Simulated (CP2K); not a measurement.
# CHFOSSi (SMILES O=C1S[SiH]1F): AM1

Aim: the vertical singlet–triplet gap of CHFOSSi at AM1, from 2 runs. 

Program for the calculation: CP2K 2026.2.

### Step 1. The molecule

The species is CHFOSSi (6 atoms), meant as a singlet with charge 0. SMILES: `O=C1S[SiH]1F`. The coordinates come from a GFN2-xTB relaxation.

Bond lengths: O1–C2 1.182 Å, C2–S3 1.830 Å, C2–Si4 1.849 Å, S3–Si4 2.159 Å, Si4–F5 1.602 Å, Si4–H6 1.431 Å. Angles: O1–C2–S3 131.7°, O1–C2–Si4 156.4°, S3–C2–Si4 71.9°, C2–S3–Si4 54.5°, C2–Si4–S3 53.7°, C2–Si4–F5 117.9°, S3–Si4–F5 115.5°, C2–Si4–H6 128.1°, S3–Si4–H6 121.5°, F5–Si4–H6 109.4°.

### Step 2. Energy and gradient at AM1

Input file molecule.xyz:

```xyz
6

O      0.258500    -2.251270     0.172520
C     -0.048850    -1.115810     0.052210
S     -1.612510    -0.327530    -0.480230
Si     0.185120     0.718140     0.101350
F      1.003530     1.401870    -1.093530
H      0.214220     1.574610     1.247690
```

Input file run.inp:

```
&GLOBAL
    PROJECT_NAME run
    RUN_TYPE ENERGY_FORCE
    PRINT_LEVEL MEDIUM
&END GLOBAL

&FORCE_EVAL
    METHOD QS
    &DFT
        # Quickstep
        &QS
            METHOD AM1
            EPS_DEFAULT 1.0E-10
            &SE
                &COULOMB
                    CUTOFF [angstrom] 50
                    RC_RANGE [angstrom] 0
                &END COULOMB
                &EXCHANGE
                    CUTOFF [angstrom] 50
                    RC_RANGE [angstrom] 0
                &END EXCHANGE
            &END SE
        &END QS
        # cluster boundary conditions
        &POISSON
            PERIODIC NONE
            POISSON_SOLVER ANALYTIC
        &END POISSON
        # self-consistent field
        &SCF
            SCF_GUESS ATOMIC
            EPS_SCF 1.0E-06
            MAX_SCF 30
            &OT
                MINIMIZER DIIS
                PRECONDITIONER FULL_ALL
            &END OT
            &OUTER_SCF
                EPS_SCF 1.0E-06
                MAX_SCF 10
            &END OUTER_SCF
        &END SCF
        &PRINT
            &MOMENTS
                PERIODIC F
                REFERENCE COM
                MAX_MOMENT 1
            &END MOMENTS
            &MO_CUBES
                NLUMO 3
                NHOMO -1
                WRITE_CUBE F
            &END MO_CUBES
            &HIRSHFELD OFF
            &END HIRSHFELD
        &END PRINT
    &END DFT
    # structure
    &SUBSYS
        # box in angstrom
        &CELL
            ABC 12.6 13.8 12.3
            PERIODIC NONE
        &END CELL
        &TOPOLOGY
            COORD_FILE_NAME molecule.xyz
            COORD_FILE_FORMAT XYZ
            &CENTER_COORDINATES
            &END CENTER_COORDINATES
        &END TOPOLOGY
    &END SUBSYS
    &PRINT
        &FORCES ON
        &END FORCES
    &END PRINT
&END FORCE_EVAL
```

The run is started by

```sh
$ OMP_NUM_THREADS=1 cp2k.psmp -i run.inp -o run.out
```

Log:

```text
CP2K| version string:                                       CP2K version 2026.2
[...]
 GLOBAL| Method name                                                        CP2K
[...]
 GLOBAL| Run type                                                   ENERGY_FORCE
[...]
                             - Atoms:                                          6
[...]
                             - Spherical basis functions:                     21
[...]
 Number of electrons:                                                         28
[...]
     1 OT DIIS     0.15E+00    0.0     0.34303819       -40.8006473727 -4.08E+01
[...]
     8 OT DIIS     0.15E+00    0.0     0.00000083       -45.0468865424 -1.71E-10
  *** SCF run converged in     8 steps ***
  Core-core repulsion energy [eV]:                           1724.29744664052350
  Core Hamiltonian energy [eV]:                             -2030.86851237124256
  Two-electron integral energy [eV]:                        -1838.43411103486437
  Electronic energy [eV]:                                   -2950.08556788867509
  Total energy [eV]:                                        -1225.78812124815113
  Atomic reference energy [eV]:                              1221.98758808983007
  Heat of formation [kcal/mol]:                               -87.64238362807495
[...]
 SE_DIPOLE| Moment [Debye]         -2.78266703      -2.17470220      -2.15401278
 SE_DIPOLE| Derivative [a.u.]       0.00000000       0.00000000       0.00000000
 *** WARNING in qs_scf_post_se.F:140 :: Printing of MO cube files not ***
 *** implemented for Semi-Empirical method.                           ***
 ENERGY| Total FORCE_EVAL ( QS ) energy [hartree]            -45.046886542478362
 FORCES| Atomic forces [hartree/bohr]
 FORCES|   Atom     x               y               z               |f|
 FORCES|      1  1.66892359E-02 -4.77832782E-02  6.08248434E-03   5.09781216E-02
 FORCES|      2 -3.07886614E-02  6.22005767E-02 -8.76704656E-03   6.99550893E-02
 FORCES|      3 -1.58317012E-02 -2.72229175E-02 -2.60637934E-03   3.15994179E-02
 FORCES|      4  1.60921729E-02  1.16304603E-02  3.64287506E-03   2.01865345E-02
 FORCES|      5  1.12957909E-02  3.10778248E-03 -7.48100943E-03   1.39003132E-02
 FORCES|      6  2.54316296E-03 -1.93262381E-03  9.12907593E-03   9.67174958E-03
 FORCES| Sum     2.35922393E-16 -2.49800181E-16  0.00000000E+00
 FORCES| Total atomic force                                       3.43597884E-16
[...]
```

It took 1.1 s on 1 thread of Intel Xeon 6975P-C (Granite Rapids), shared host; peak memory 0.19 GiB.

### Step 3. The triplet at the same level

molecule.xyz is that of step 2.

Input file run.inp:

```
&GLOBAL
  PROJECT_NAME run
  RUN_TYPE ENERGY_FORCE
  PRINT_LEVEL MEDIUM
&END GLOBAL

&FORCE_EVAL
  METHOD Quickstep
  &DFT
    CHARGE 0
    MULTIPLICITY 3
    UKS T
    &QS
      METHOD AM1
      EPS_DEFAULT 1.0E-10
      &SE
        &COULOMB
          CUTOFF [angstrom] 50
          RC_RANGE [angstrom] 0
        &END COULOMB
        &EXCHANGE
          CUTOFF [angstrom] 50
          RC_RANGE [angstrom] 0
        &END EXCHANGE
      &END SE
    &END QS
    &POISSON
      PERIODIC NONE
      POISSON_SOLVER ANALYTIC
    &END POISSON
    &SCF
      SCF_GUESS ATOMIC
      EPS_SCF 1.0E-06
      MAX_SCF 80
      ADDED_MOS 2
      &DIAGONALIZATION
        ALGORITHM STANDARD
      &END DIAGONALIZATION
      &MIXING
        METHOD DIRECT_P_MIXING
        ALPHA 0.4
      &END MIXING
    &END SCF
    &PRINT
      &MOMENTS
        PERIODIC F
        REFERENCE COM
        MAX_MOMENT 1
      &END MOMENTS
      &MO ON
        ENERGIES T
        OCCUPATION_NUMBERS T
        NDIGITS 6
        &EACH
          QS_SCF 0
        &END EACH
        ADD_LAST NUMERIC
      &END MO
      &HIRSHFELD OFF
      &END HIRSHFELD
    &END PRINT
  &END DFT
  &SUBSYS
    &CELL
      ABC [angstrom] 12.6 13.8 12.3
      PERIODIC NONE
    &END CELL
    &TOPOLOGY
      COORD_FILE_NAME molecule.xyz
      COORD_FILE_FORMAT XYZ
      &CENTER_COORDINATES
      &END CENTER_COORDINATES
    &END TOPOLOGY
  &END SUBSYS
  &PRINT
    &FORCES ON
    &END FORCES
  &END PRINT
&END FORCE_EVAL
```

The run is started by

```sh
$ OMP_NUM_THREADS=1 cp2k.psmp run.inp > run.out
```

Log:

```text
CP2K| version string:                                       CP2K version 2026.2
[...]
 GLOBAL| Method name                                                        CP2K
[...]
 GLOBAL| Run type                                                   ENERGY_FORCE
[...]
                             - Atoms:                                          6
[...]
                             - Spherical basis functions:                     21
[...]
 Number of electrons:                                                         15
[...]
     1 P_Mix/Diag. 0.40E+00    0.0     0.35640382       -40.3002340448 -4.03E+01
[...]
    43 DIIS/Diag.  0.30E-06    0.0     0.00000091       -44.9925630104  1.21E-11
  *** SCF run converged in    43 steps ***
  Core-core repulsion energy [eV]:                           1724.29744664052350
  Core Hamiltonian energy [eV]:                             -2019.43209673914021
  Two-electron integral energy [eV]:                        -1858.35050533780850
  Electronic energy [eV]:                                   -2948.60734940804423
  Total energy [eV]:                                        -1224.30990276752118
  Atomic reference energy [eV]:                              1221.98758808983007
  Heat of formation [kcal/mol]:                               -53.55385294867892
[...]
 SE_DIPOLE| Moment [Debye]         -1.64976463       0.59941888      -1.64612736
 SE_DIPOLE| Derivative [a.u.]       0.00000000       0.00000000       0.00000000
 ENERGY| Total FORCE_EVAL ( QS ) energy [hartree]            -44.992563010447967
 FORCES| Atomic forces [hartree/bohr]
 FORCES|   Atom     x               y               z               |f|
 FORCES|      1  2.12144998E-02 -3.77358348E-02  6.30741380E-03   4.37473622E-02
 FORCES|      2 -6.12811045E-02  3.14473301E-02 -1.86768195E-02   7.13661820E-02
 FORCES|      3  1.52983334E-02 -3.01975757E-02  7.68892406E-03   3.47138609E-02
 FORCES|      4  8.13044577E-03  3.72108816E-02  4.91735248E-03   3.84048722E-02
 FORCES|      5  1.43286257E-02  1.30872748E-03 -1.24843306E-02   1.90494303E-02
 FORCES|      6  2.30919974E-03 -2.03352859E-03  1.22474598E-02   1.26280605E-02
 FORCES| Sum     1.06165077E-15 -1.24900090E-15  1.11022302E-16
 FORCES| Total atomic force                                       1.64299469E-15
[...]
```

It took 0.97 s on 1 thread of Intel Xeon 6975P-C (Granite Rapids), shared host; peak memory 0.19 GiB.

### Step 4. Outcome

Level: AM1.

```
                                          quantity           value
                             singlet: total energy    -45.04689 Eh
                            singlet: dipole moment          4.14 D
singlet: heat of formation at this unrelaxed shape  -87.6 kcal/mol
                 singlet: largest force on an atom      3.597 eV/Å
                             triplet: total energy    -44.99256 Eh
                            triplet: dipole moment          2.41 D
       triplet: HOMO energy (highest over α and β)        -8.32 eV
        triplet: LUMO energy (lowest over α and β)        -3.24 eV
triplet: heat of formation at this unrelaxed shape  -53.6 kcal/mol
                 triplet: largest force on an atom      3.670 eV/Å
  vertical energy of the triplet above the singlet        1.478 eV
```

**Reading.** At this shape the triplet lies 1.48 eV (143 kJ/mol) above the singlet. The largest force (singlet) is 3.60 eV/Å: the shape isn't a stationary point for this species at this level.
